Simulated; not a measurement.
**YPd3: a trial structure relaxed**

Where does YPd3 go from the start given, BiF3 (D0_3) type (Fm-3m, No. 225)?

Method: DFT PBE, scalar-relativistic, plane waves, PAW.

**1. The starting structure**

It takes space group Fm-3m (No. 225, cubic). The conventional cell has a = 6.605 Å, b = 6.605 Å, c = 6.605 Å, α = 90.00°, β = 90.00°, γ = 90.00°. Around Y (site symmetry m-3m) lie 8 Pd at 2.86 Å. Around Pd (site symmetry m-3m) lie 8 Pd at 2.86 Å. Pd (site symmetry -43m) is surrounded by 4 Y at 2.86 Å and 4 Pd at 2.86 Å.

Coordinates:

```cif
data_structure
_symmetry_space_group_name_H-M 'Fm-3m'
_symmetry_Int_Tables_number 225
_cell_length_a 6.6047
_cell_length_b 6.6047
_cell_length_c 6.6047
_cell_angle_alpha 90.000
_cell_angle_beta 90.000
_cell_angle_gamma 90.000
_cell_volume 288.11
loop_
_atom_site_label
_atom_site_type_symbol
_atom_site_symmetry_multiplicity
_atom_site_Wyckoff_symbol
_atom_site_fract_x
_atom_site_fract_y
_atom_site_fract_z
_atom_site_occupancy
Y1 Y 4 a 0.00000 0.00000 0.00000 1
Pd1 Pd 4 b 0.50000 0.00000 0.00000 1
Pd2 Pd 8 c 0.25000 0.75000 0.75000 1
```

**2. Probe: one point at the start**

input.yaml

```yaml
crystal:
  lattice:
    - [0.0, 3.3023406962, 3.3023406962]
    - [3.3023406962, 0.0, 3.3023406962]
    - [3.3023406962, 3.3023406962, 0.0]
  atoms:
    - { symbol: "Y", position: [0.0, 0.0, 0.0] }
    - { symbol: Pd, position: [0.5, 0.5, 0.5] }
    - { symbol: Pd, position: [0.25, 0.25, 0.25] }
    - { symbol: Pd, position: [0.75, 0.75, 0.75] }
basis:
  ecutwfc: 420
kpoints:
  mp_grid: { grid: [6, 6, 6] }
hamiltonian:
  xc: pbe
scf:
  occupations: { method: gaussian, width: 0.1 }
  lower_state_search: "off"
output:
  forces: true
  stress: true
  eigenvalues: true
```

On the command line:

```bash
$ dft run input.yaml --threads 1 --pin off --max-ram 2560MiB --backend cpu --events-out ev --progress --plain --runs-dir out
```

Output (excerpt; [...] marks lines left out):

```text
[...]
SCF converged after 6 iterations
Free energy (F): -24770.029264 eV
[...]
E sigma→0 (E₀):  -24770.025047 eV
Entropy (-TS):   -0.008434 eV (-2.109 meV/atom)
Fermi energy:    16.669573 eV
[...]
--- Forces (eV/Å), atoms counted from 1 ---
  atom   1  Y     -0.00000000     0.00000000     0.00000000
  atom   2  Pd     0.00000000    -0.00000000    -0.00000000
  atom   3  Pd    -0.00000000    -0.00000000     0.00000000
  atom   4  Pd     0.00000000    -0.00000000     0.00000000
[...]
--- Stress (GPa, compression-positive) ---
        0.543588      -0.000000      -0.000000
       -0.000000       0.543588       0.000000
        0.000000       0.000000       0.543588
  P = ⅓ Tr σ = 0.5436 GPa (5.436 kbar)
--- Band table (eV; the first three rows and the last of 16) ---
[...]
```

Wall time 2 s (1 thread of Arm Neoverse V2, shared host); peak memory 0.34 GiB.

The probe gives pressure 0.5 GPa, largest force 0.00 eV/Å, gap on this mesh none (metal). By this gap the next run takes a mesh of 12×12×12.

**3. Full relaxation**

Edit input.yaml of step 2 so:

```diff
@@ -13,3 +13,3 @@
 kpoints:
-  mp_grid: { grid: [6, 6, 6] }
+  mp_grid: { grid: [12, 12, 12] }
 hamiltonian:
@@ -18,3 +18,2 @@
   occupations: { method: gaussian, width: 0.1 }
-  lower_state_search: "off"
 output:
@@ -23 +22,6 @@
   eigenvalues: true
+relax:
+  adjacent_minimum: "off"
+  f_tol: 0.01
+  max_steps: 80
+  cell: { stress_tol: 0.05 }
```

On the command line:

```bash
$ dft run input.yaml --threads 1 --pin off --max-ram 2560MiB --backend cpu --events-out ev --progress --plain --runs-dir out
```

Output:

```text
Warning: RAYON_NUM_THREADS=1 ignored (pool sized by the plan → 1); use --threads N
Engine: dft, aarch64-unknown-linux-gnu
Pseudopotentials: kind: paw
Pseudopotential: Y, paw, valence charge 11, recommended cutoff 420 eV (normal), Y.paw
Pseudopotential: Pd, paw, valence charge 18, recommended cutoff 420 eV (normal), Pd.paw
Functional definition: PBE
  parameter kappa = 0.804
  parameter beta = 0.06672455060314922
  exchange = pbe_x(kappa = kappa, mu = beta*pi^2/3)
  correlation = pbe_c(beta = beta)
Crystal: 4 atoms, lattice volume = 72.027 Å³
Basis set: ecut = 420 eV, 1411 PW (Γ), exchange–correlation on 64×64×64 points (8 copies of the dense FFT grid, shifted against one another)
Bands: 39, of which v1, the nominal top of the filled ones, is band 33 counted from 1 (32 counted from 0)
Symmetry: 48 space group operations
Space group: Fm-3m (ITA 225), of the structure as read, at distance tolerance 4.2e-5 Å
k-points: 72 of 1728
Non-local potential: Y, projectors of the file, l = 0: 3, l = 1: 2, l = 2: 2, l = 3: 1
Non-local potential: Pd, projectors of the file, l = 0: 2, l = 1: 2, l = 2: 2, l = 3: 1
PAW form: soft (Blöchl's): semilocal exchange-correlation on the pseudo side does not see the compensation charge
PAW one-centre angular grid: Y, 590 points (default); XC on 64 Gauss nodes
PAW one-centre angular grid: Pd, 590 points (default); XC on 64 Gauss nodes
Initial density: superposition of atomic densities (neutral atoms: chi_scale 0, normalization atom), corrected by the library's trained network
Initial wavefunctions: pseudopotential atomic-orbital guess
Functional: x = pbe(κ = 0.804, μ = 0.2195149727645171), c = pbe(β = 0.06672455060314922)
SCF iter   1: F=—  HF=-24770.034729 eV  |F-HF|=—  |Δ(HF+E_count)|=         —  Δρ=2.94e-3  dr2=6.04e-3  ethr=1.77e-3  ⟨swp⟩=5.5  Hψ=10057  notcnv=0
preconditioner: auto → Kerker (q_TF=auto, 2.682 Å⁻¹)  [metal: Δε(μ)=0.072 eV  Ē_g=8.799 eV  σ=0.100 eV  W_gap=0.36  n_scr=14 (ndim 8)  ℏωp=27.3 eV  f_vac=0.000  D(μ)=1.13/eV (n_scr^D=8)]
SCF iter   2: F=—  HF=-24770.034788 eV  |F-HF|=—  |Δ(HF+E_count)|=   5.90e-5  Δρ=1.66e-3  dr2=2.25e-3  ethr=9.30e-6  ⟨swp⟩=1.0  Hψ=3384  notcnv=0
SCF iter   3: F=—  HF=-24770.034602 eV  |F-HF|=—  |Δ(HF+E_count)|=   1.86e-4  Δρ=3.34e-4  dr2=1.31e-4  ethr=3.46e-6  ⟨swp⟩=2.1  Hψ=3703  notcnv=0
SCF iter   4: F=—  HF=-24770.034584 eV  |F-HF|=—  |Δ(HF+E_count)|=   1.77e-5  Δρ=9.59e-5  dr2=4.64e-6  ethr=2.01e-7  ⟨swp⟩=2.1  Hψ=3752  notcnv=0
SCF iter   5: F=—  HF=-24770.034582 eV  |F-HF|=—  |Δ(HF+E_count)|=   2.24e-6  Δρ=1.64e-5  dr2=1.55e-7  ethr=7.14e-9  ⟨swp⟩=2.2  Hψ=4093  notcnv=0
SCF iter   6: F=-24770.034582 eV  HF=-24770.034582 eV  |F-HF|=7.55e-9  |Δ(HF+E_count)|=   4.14e-8  Δρ=4.18e-6  dr2=1.29e-8  ethr=1.54e-10  ⟨swp⟩=7.3  Hψ=10130  notcnv=0
SCF 1 converged in 6 iterations: F = -24770.034582 eV  dr2 = 1.29e-8
relax step   1: F+E_penalty+E_count = -24770.03458170 eV  Δ(F+E_penalty+E_count) = +0.000e0 eV  max|allowed force component| = 2.544e-17 eV/Å  Δτ_max = 0.0000 Å  P = +0.460 GPa  Ω = 72.027 Å³  (6 SCF iters, dr2 threshold 1.00e-7 eV, accepted)
Crystal: 4 atoms, lattice volume = 72.798 Å³
Initial density: handed on by an earlier stage of this run
Initial wavefunctions: those handed on with the density
iter 1 solved again at ethr=9.83e-6 eV; its pass at ethr=3.10e-3 eV (dr2=6.39e-3 eV) is discarded
SCF iter   1: F=—  HF=-24770.035065 eV  |F-HF|=—  |Δ(HF+E_count)|=         —  Δρ=2.33e-3  dr2=7.62e-3  ethr=9.83e-6  ⟨swp⟩=2.5  Hψ=11756  notcnv=0
preconditioner: auto → Kerker (q_TF=auto, 2.677 Å⁻¹)  [metal: Δε(μ)=0.017 eV  Ē_g=8.752 eV  σ=0.100 eV  W_gap=0.10  n_scr=14 (ndim 8)  ℏωp=27.2 eV  f_vac=0.000  D(μ)=1.14/eV (n_scr^D=8)]
SCF iter   2: F=—  HF=-24770.034069 eV  |F-HF|=—  |Δ(HF+E_count)|=   9.96e-4  Δρ=1.14e-3  dr2=2.20e-3  ethr=9.83e-6  ⟨swp⟩=1.0  Hψ=2808  notcnv=0
SCF iter   3: F=—  HF=-24770.033611 eV  |F-HF|=—  |Δ(HF+E_count)|=   4.58e-4  Δρ=3.35e-4  dr2=2.19e-4  ethr=3.38e-6  ⟨swp⟩=1.4  Hψ=2951  notcnv=0
SCF iter   4: F=—  HF=-24770.033560 eV  |F-HF|=—  |Δ(HF+E_count)|=   5.08e-5  Δρ=9.75e-5  dr2=7.07e-6  ethr=3.36e-7  ⟨swp⟩=2.0  Hψ=3719  notcnv=0
iter 5 did not close the SCF: its close was put off for the readings that it lacked (scf_convergence_deferred on its scf_iter line)
SCF iter   5: F=-24770.033559 eV  HF=-24770.033559 eV  |F-HF|=1.00e-8  |Δ(HF+E_count)|=   1.37e-6  Δρ=1.80e-5  dr2=1.60e-7  ethr=1.09e-8  ⟨swp⟩=2.0  Hψ=4049  notcnv=0
SCF iter   6: F=-24770.033559 eV  HF=-24770.033559 eV  |F-HF|=1.52e-9  |Δ(HF+E_count)|=   4.00e-8  Δρ=3.19e-6  dr2=6.79e-9  ethr=2.46e-10  ⟨swp⟩=2.2  Hψ=9353  notcnv=0
SCF 2 converged in 6 iterations: F = -24770.033559 eV  dr2 = 6.79e-9
relax step   2: F+E_penalty+E_count = -24770.03355884 eV  Δ(F+E_penalty+E_count) = +1.023e-3 eV  max|allowed force component| = 1.723e-16 eV/Å  Δτ_max = 0.0000 Å  P = -0.792 GPa  Ω = 72.798 Å³  energy of the carried Pulay correction = -1.900e-4 eV  (6 SCF iters, dr2 threshold 4.00e-7 eV, rejected (line search))
Crystal: 4 atoms, lattice volume = 72.308 Å³
iter 1 solved again at ethr=4.05e-6 eV; its pass at ethr=3.10e-3 eV (dr2=2.63e-3 eV) is discarded
SCF iter   1: F=—  HF=-24770.035511 eV  |F-HF|=—  |Δ(HF+E_count)|=         —  Δρ=1.49e-3  dr2=3.07e-3  ethr=4.05e-6  ⟨swp⟩=2.8  Hψ=11676  notcnv=0
preconditioner: auto → Kerker (q_TF=auto, 2.680 Å⁻¹)  [metal: Δε(μ)=0.066 eV  Ē_g=8.753 eV  σ=0.100 eV  W_gap=0.34  n_scr=14 (ndim 8)  ℏωp=27.3 eV  f_vac=0.000  D(μ)=1.17/eV (n_scr^D=8)]
SCF iter   2: F=—  HF=-24770.035112 eV  |F-HF|=—  |Δ(HF+E_count)|=   3.98e-4  Δρ=7.26e-4  dr2=8.81e-4  ethr=4.05e-6  ⟨swp⟩=1.0  Hψ=2808  notcnv=0
SCF iter   3: F=—  HF=-24770.034927 eV  |F-HF|=—  |Δ(HF+E_count)|=   1.85e-4  Δρ=2.17e-4  dr2=9.08e-5  ethr=1.36e-6  ⟨swp⟩=1.4  Hψ=2948  notcnv=0
SCF iter   4: F=—  HF=-24770.034904 eV  |F-HF|=—  |Δ(HF+E_count)|=   2.35e-5  Δρ=6.24e-5  dr2=2.98e-6  ethr=1.40e-7  ⟨swp⟩=2.0  Hψ=3706  notcnv=0
SCF iter   5: F=—  HF=-24770.034909 eV  |F-HF|=—  |Δ(HF+E_count)|=   5.03e-6  Δρ=1.16e-5  dr2=5.70e-8  ethr=4.58e-9  ⟨swp⟩=2.0  Hψ=4046  notcnv=0
SCF iter   6: F=—  HF=-24770.034909 eV  |F-HF|=—  |Δ(HF+E_count)|=   1.91e-8  Δρ=1.94e-6  dr2=2.18e-9  ethr=8.77e-11  ⟨swp⟩=2.4  Hψ=4550  notcnv=0
SCF iter   7: F=—  HF=-24770.034909 eV  |F-HF|=—  |Δ(HF+E_count)|=  4.95e-10  Δρ=6.25e-7  dr2=2.81e-10  ethr=3.36e-12  ⟨swp⟩=2.0  Hψ=4302  notcnv=0
SCF iter   8: F=-24770.034909 eV  HF=-24770.034909 eV  |F-HF|=7.28e-12  |Δ(HF+E_count)|=  3.64e-12  Δρ=1.57e-7  dr2=1.03e-11  ethr=1.00e-12  ⟨swp⟩=4.0  Hψ=8958  notcnv=0
SCF 3 converged in 8 iterations: F = -24770.034909 eV  dr2 = 1.03e-11
relax step   3: F+E_penalty+E_count = -24770.03490885 eV  Δ(F+E_penalty+E_count) = -3.271e-4 eV  max|allowed force component| = 1.503e-16 eV/Å  Δτ_max = 0.0000 Å  P = -0.006 GPa  Ω = 72.308 Å³  energy of the carried Pulay correction = -6.956e-5 eV  (8 SCF iters, accepted)
Initial wavefunctions: pseudopotential atomic-orbital guess (no wavefunctions were taken with the density)
iter 1 solved again at ethr=1.43e-8 eV; its pass at ethr=3.10e-3 eV (dr2=9.33e-6 eV) is discarded
SCF iter   1: F=—  HF=-24770.034835 eV  |F-HF|=—  |Δ(HF+E_count)|=         —  Δρ=2.26e-4  dr2=7.67e-7  ethr=1.43e-8  ⟨swp⟩=3.5  Hψ=17385  notcnv=0
preconditioner: auto → Kerker (q_TF=auto, 2.680 Å⁻¹)  [metal: Δε(μ)=0.068 eV  Ē_g=8.765 eV  σ=0.100 eV  W_gap=0.35  n_scr=14 (ndim 8)  ℏωp=27.3 eV  f_vac=0.000  D(μ)=1.16/eV (n_scr^D=8)]
SCF iter   2: F=—  HF=-24770.034936 eV  |F-HF|=—  |Δ(HF+E_count)|=   1.01e-4  Δρ=1.15e-4  dr2=1.97e-7  ethr=1.18e-9  ⟨swp⟩=1.0  Hψ=2808  notcnv=0
SCF iter   3: F=—  HF=-24770.034971 eV  |F-HF|=—  |Δ(HF+E_count)|=   3.48e-5  Δρ=6.95e-7  dr2=9.99e-11  ethr=3.02e-10  ⟨swp⟩=2.2  Hψ=3589  notcnv=0
SCF iter   4: F=—  HF=-24770.034971 eV  |F-HF|=—  |Δ(HF+E_count)|=  3.89e-10  Δρ=2.09e-7  dr2=4.28e-11  ethr=1.00e-12  ⟨swp⟩=2.3  Hψ=5079  notcnv=0
iter 5 did not close the SCF: its close was put off for the readings that it lacked (scf_convergence_deferred on its scf_iter line)
SCF iter   5: F=-24770.034971 eV  HF=-24770.034971 eV  |F-HF|=7.28e-12  |Δ(HF+E_count)|=  1.09e-11  Δρ=7.13e-8  dr2=8.48e-12  ethr=1.00e-12  ⟨swp⟩=1.0  Hψ=2808  notcnv=0
iter 6 did not close the SCF: its close was put off for the readings that it lacked (scf_convergence_deferred on its scf_iter line)
SCF iter   6: F=-24770.034971 eV  HF=-24770.034971 eV  |F-HF|=7.28e-12  |Δ(HF+E_count)|=    0.00e0  Δρ=1.95e-8  dr2=5.14e-13  ethr=1.00e-12  ⟨swp⟩=1.0  Hψ=2808  notcnv=0
iter 7 did not close the SCF: its close was put off for the readings that it lacked (scf_convergence_deferred on its scf_iter line)
SCF iter   7: F=-24770.034971 eV  HF=-24770.034971 eV  |F-HF|=0.00e0  |Δ(HF+E_count)|=  3.64e-12  Δρ=3.73e-9  dr2=6.64e-15  ethr=1.00e-12  ⟨swp⟩=1.0  Hψ=2808  notcnv=0
iter 8 did not close the SCF: its close was put off for the readings that it lacked (scf_convergence_deferred on its scf_iter line)
SCF iter   8: F=-24770.034971 eV  HF=-24770.034971 eV  |F-HF|=3.64e-12  |Δ(HF+E_count)|=    0.00e0  Δρ=1.13e-9  dr2=9.76e-16  ethr=1.00e-12  ⟨swp⟩=1.0  Hψ=2808  notcnv=0
SCF iter   9: F=-24770.034971 eV  HF=-24770.034971 eV  |F-HF|=0.00e0  |Δ(HF+E_count)|=  3.64e-12  Δρ=3.16e-10  dr2=5.57e-17  ethr=1.00e-12  ⟨swp⟩=1.0  Hψ=5904  notcnv=0
SCF 4 converged in 9 iterations: F = -24770.034971 eV  dr2 = 5.57e-17
relax step   4: F+E_penalty+E_count = -24770.03497077 eV  Δ(F+E_penalty+E_count) = -6.192e-5 eV  max|allowed force component| = 1.434e-16 eV/Å  Δτ_max = 0.0000 Å  P = -0.008 GPa  Ω = 72.308 Å³  stress off target by 7.60e-3 GPa  SCF on the basis re-selected at this cell (its energy is not comparable with the rows above)  (9 SCF iters)
basis re-selected at this cell: Δ(F+E_penalty+E_count) = -6.192e-5 eV, ΔP = -0.001 GPa vs the last step (what re-selecting the basis moved, of the pressure what is left beyond the Pulay correction that the steps carried, after the strain that the cell walked since its last selection, with what the two solves' SCF thresholds leave and, on support functions, any second-order correction that the steps lacked; it is no measure of the basis error at this ecutwfc). This SCF's stress stands 7.60e-3 GPa from its target on what of the cell is left free (relax.cell.stress_tol is 5.00e-2 GPa) and its largest allowed force component is 1.43e-16 eV/Å (relax.f_tol is 1.00e-2 eV/Å): within both
SCF converged after 9 iterations
Free energy (F): -24770.034971 eV
Harris-Foulkes:  -24770.034971 eV  (|F-HF|=0.00e0)
Internal energy: -24770.029195 eV  (E = F + TS)
E sigma→0 (E₀):  -24770.032083 eV
Entropy (-TS):   -0.005776 eV (-1.444 meV/atom)
Fermi energy:    16.417476 eV
--- Per-component energies (eV) ---
  E_band       = -633.961681
  E_kinetic    = 1852.432548
  E_local      = -6788.916232  (includes V_loc(G=0)·N_el)
  E_nonlocal   = 701.750921
  E_hartree    = 2741.283371
  E_xc         = -681.003769
  E_vxc        = -835.961559  (∫ρ·V_xc dr)
  E_paw        = -14078.319467  (= ΣΔE_a)
  E_vpaw       = -1045.834648  (= ΣTr[D̂ρ^β])
  E_aug_tail   = 0.000549  (compensation charges beyond the density's cutoff)
  E_ewald      = -8517.257115
  E_smearing   = -0.005776  (= −TS)
  E_closure    = -0.000000  (closes the sum)
  Σ components = -24770.034971   (vs F -24770.034971, Δ=0.00e0)
--- Forces (eV/Å), atoms counted from 1 ---
  atom   1  Y     -0.00000000     0.00000000    -0.00000000
  atom   2  Pd     0.00000000    -0.00000000    -0.00000000
  atom   3  Pd     0.00000000    -0.00000000    -0.00000000
  atom   4  Pd     0.00000000     0.00000000     0.00000000
  max |Σ_I F_I| component: 7.40e-17 eV/Å
--- Stress (GPa, compression-positive) ---
       -0.007597       0.000000       0.000000
        0.000000      -0.007597       0.000000
        0.000000       0.000000      -0.007597
  P = ⅓ Tr σ = -0.0076 GPa (-0.076 kbar)
--- Band table (eV; the first three rows and the last of 72) ---
  k-point 0: bands = ["-67.6866", "-67.6822", "-67.3151", "-33.4485", "-33.4485", "-33.4485", "-33.4337", "-33.4337", "-33.4337", "-33.0452", "-33.0452", "-33.0452", "-25.7608", "-5.8182", "-5.8182", "-5.8182", "10.1589", "11.9900", "11.9900", "13.2846", "13.2846", "13.2846", "13.5060", "13.5060", "13.5060", "14.3992", "14.3992", "14.3992", "15.1402", "15.1402", "15.2606", "15.2606", "18.7927", "18.7927", "18.7927", "20.9093", "20.9093", "22.3380", "23.4780"]
  k-point 1: bands = ["-67.6865", "-67.6823", "-67.3151", "-33.4493", "-33.4485", "-33.4485", "-33.4339", "-33.4339", "-33.4328", "-33.0454", "-33.0450", "-33.0450", "-25.7605", "-5.8207", "-5.8183", "-5.8183", "10.2544", "12.0371", "12.0371", "13.1321", "13.2457", "13.2457", "13.5289", "13.5289", "13.6119", "14.3710", "14.3710", "14.4289", "15.1664", "15.1664", "15.2481", "15.2481", "18.4460", "18.7785", "18.7785", "20.7563", "20.7563", "22.5620", "23.3875"]
  k-point 2: bands = ["-67.6862", "-67.6825", "-67.3152", "-33.4506", "-33.4483", "-33.4483", "-33.4346", "-33.4346", "-33.4315", "-33.0460", "-33.0446", "-33.0446", "-25.7596", "-5.8274", "-5.8188", "-5.8188", "10.5312", "12.1740", "12.1740", "12.9137", "13.1768", "13.1768", "13.5548", "13.5548", "13.7440", "14.2844", "14.2844", "14.4568", "15.2013", "15.2013", "15.2511", "15.2511", "17.6758", "18.7219", "18.7219", "20.4609", "20.4609", "22.7057", "23.4921"]
  k-point 71: bands = ["-67.6841", "-67.6841", "-67.3157", "-33.4667", "-33.4524", "-33.4442", "-33.4442", "-33.4229", "-33.4227", "-33.0462", "-33.0462", "-33.0400", "-25.7545", "-5.8390", "-5.8390", "-5.8227", "12.2817", "12.3676", "12.3676", "12.6206", "13.2220", "13.4005", "13.4005", "13.8187", "13.9033", "13.9033", "14.2799", "14.7472", "15.1427", "15.1427", "15.7219", "16.0763", "16.3017", "16.9054", "16.9054", "19.9676", "19.9676", "20.4984", "20.7071"]
--- Relaxed structure (3 steps of the walk, 2 accepted, 1 SCFs on fresh bases) ---
  F+E_penalty+E_count = -24770.03497077 eV   max|allowed force component| = 1.434e-16 eV/Å   (the final SCF, on the basis selected at the relaxed cell)
  cell:  # Å, volume = 72.3084 Å³
    - [4.458450528783641e-35, 3.3066356804132933, 3.3066356804132933]
    - [3.3066356804132933, -7.56344286132939e-36, 3.3066356804132933]
    - [3.3066356804132933, 3.3066356804132933, 1.7913417303148557e-35]
  atoms:
    - { symbol: Y, position: [-1.0766626282360067e-35, 1.8322426561285394e-35, 7.800139227159963e-36] }
    - { symbol: Pd, position: [0.5, 0.5, 0.5] }
    - { symbol: Pd, position: [0.25, 0.25, 0.25] }
    - { symbol: Pd, position: [0.75, 0.75, 0.75] }
```

It took 43 s on 1 thread of Arm Neoverse V2, shared host; peak memory 0.44 GiB.

Step by step:

| step | E - E(step 1) (eV/cell) | largest force component (eV/Å) | pressure (GPa) | volume (Å³) |
| --- | --- | --- | --- | --- |
| 1 | 0.0000 | 0.0000 | 0.46 | 72.03 |
| 2 | 0.0010 | 0.0000 | -0.79 | 72.80 |
| 3 | -0.0003 | 0.0000 | -0.01 | 72.31 |
| 4 | -0.0004 | 0.0000 | -0.01 | 72.31 |

Step 1 is the start. Step 4 repeats the geometry before it on a plane-wave basis chosen anew for that cell, so its energy need not be comparable with the rows above. Step 2 was tried and not accepted.

Lengths and angles in the start's conventional setting:

|  | before | after | change |
| --- | --- | --- | --- |
| a (Å) | 6.605 | 6.613 | +0.1 % |
| b (Å) | 6.605 | 6.613 | +0.1 % |
| c (Å) | 6.605 | 6.613 | +0.1 % |
| volume (Å³/atom) | 18.01 | 18.08 | +0.4 % |
| shortest distance (Å) | 2.860 | 2.864 | +0.1 % |
| space group (0.01 Å) | Fm-3m | Fm-3m | same |

Forces and stress were held to the start's 48 operations: a distortion of lower symmetry was not tested.

**4. Variant: hubbard.sites [{species: Pd, l: d, u_eff: 5.0}], hubbard.double_counting amf**

input.yaml

```yaml
crystal:
  lattice:
    - [0.0, 3.3066356804, 3.3066356804]
    - [3.3066356804, 0.0, 3.3066356804]
    - [3.3066356804, 3.3066356804, 0.0]
  atoms:
    - { symbol: "Y", position: [0.0, 0.0, 0.0] }
    - { symbol: Pd, position: [0.5, 0.5, 0.5] }
    - { symbol: Pd, position: [0.25, 0.25, 0.25] }
    - { symbol: Pd, position: [0.75, 0.75, 0.75] }
basis:
  ecutwfc: 420
kpoints:
  mp_grid: { grid: [12, 12, 12] }
hamiltonian:
  xc: pbe
  hubbard: { sites: [{ species: Pd, l: d, u_eff: 5.0 }], double_counting: amf }
scf:
  occupations: { method: gaussian, width: 0.1 }
output:
  forces: true
  eigenvalues: true
  stress: true
```

On the command line:

```bash
$ dft run input.yaml --threads 1 --pin off --max-ram 2560MiB --backend cpu --events-out ev --progress --plain --runs-dir out
```

Output (excerpt; [...] marks lines left out):

```text
Warning: RAYON_NUM_THREADS=1 ignored (pool sized by the plan → 1); use --threads N
Y: projections on atomic orbitals take those of the free atom [Ar 3d10] 4s2 4p6 4d1 5s2, of charge +0.00 (hamiltonian.pseudopotentials.projection_atoms); the dataset's partial waves leave at most 3.7e-6 of an orbital's norm unspanned inside its sphere
Pd: projections on atomic orbitals take those of the free atom [Ar 3d10] 4s2 4p6 4d10, of charge +0.00 (hamiltonian.pseudopotentials.projection_atoms); the dataset's partial waves leave at most 1.0e-5 of an orbital's norm unspanned inside its sphere
[...]
Pseudopotentials: kind: paw
Pseudopotential: Y, paw, valence charge 11, recommended cutoff 420 eV (normal), Y.paw
Pseudopotential: Pd, paw, valence charge 18, recommended cutoff 420 eV (normal), Pd.paw
Functional definition: PBE
[...]
Crystal: 4 atoms, lattice volume = 72.308 Å³
[...]
SCF iter  10: F=-24770.047130 eV  HF=-24770.047130 eV  |F-HF|=3.66e-8  |Δ(HF+E_count)|=   5.50e-7  Δρ=7.21e-6  dr2=5.41e-8  ethr=1.54e-10  ⟨swp⟩=9.0  Hψ=12493  notcnv=0
[...]
SCF converged after 10 iterations
Free energy (F): -24770.047130 eV
[...]
E sigma→0 (E₀):  -24770.044279 eV
Entropy (-TS):   -0.005702 eV (-1.425 meV/atom)
Fermi energy:    16.427612 eV
[...]
DFT+U double counting: amf (around mean field; hamiltonian.hubbard.double_counting)
--- Forces (eV/Å), atoms counted from 1 ---
  atom   1  Y     -0.00000000     0.00000000     0.00000000
  atom   2  Pd     0.00000000    -0.00000000    -0.00000000
  atom   3  Pd    -0.00000000     0.00000000    -0.00000000
  atom   4  Pd     0.00000000     0.00000000    -0.00000000
[...]
--- Stress (GPa, compression-positive) ---
       -0.003501       0.000000       0.000000
       -0.000000      -0.003501       0.000000
        0.000000       0.000000      -0.003501
  P = ⅓ Tr σ = -0.0035 GPa (-0.035 kbar)
--- Band table (eV; the first three rows and the last of 72) ---
[...]
Occupation matrices written to <dir>
```

Run time: 16 s. Hardware: 1 thread of Arm Neoverse V2, shared host; peak memory 0.54 GiB.

```
    run     ending                                        energy change  pressure (GPa)  gap (eV)  force (eV/Å)  cycles  time
 step 3  converged                                                    0             0.0      0.00          0.00       -  43 s
variant  converged  -3.0 meV/atom (U changed: no physical gain or loss)             0.0      0.00          0.00      10  16 s
```

Changing the Hubbard U moves the energy by -3.0 meV/atom. The U term adds an energy of its own, so the shift says nothing about which run is better.

(Part 1 of 2 ends here.)
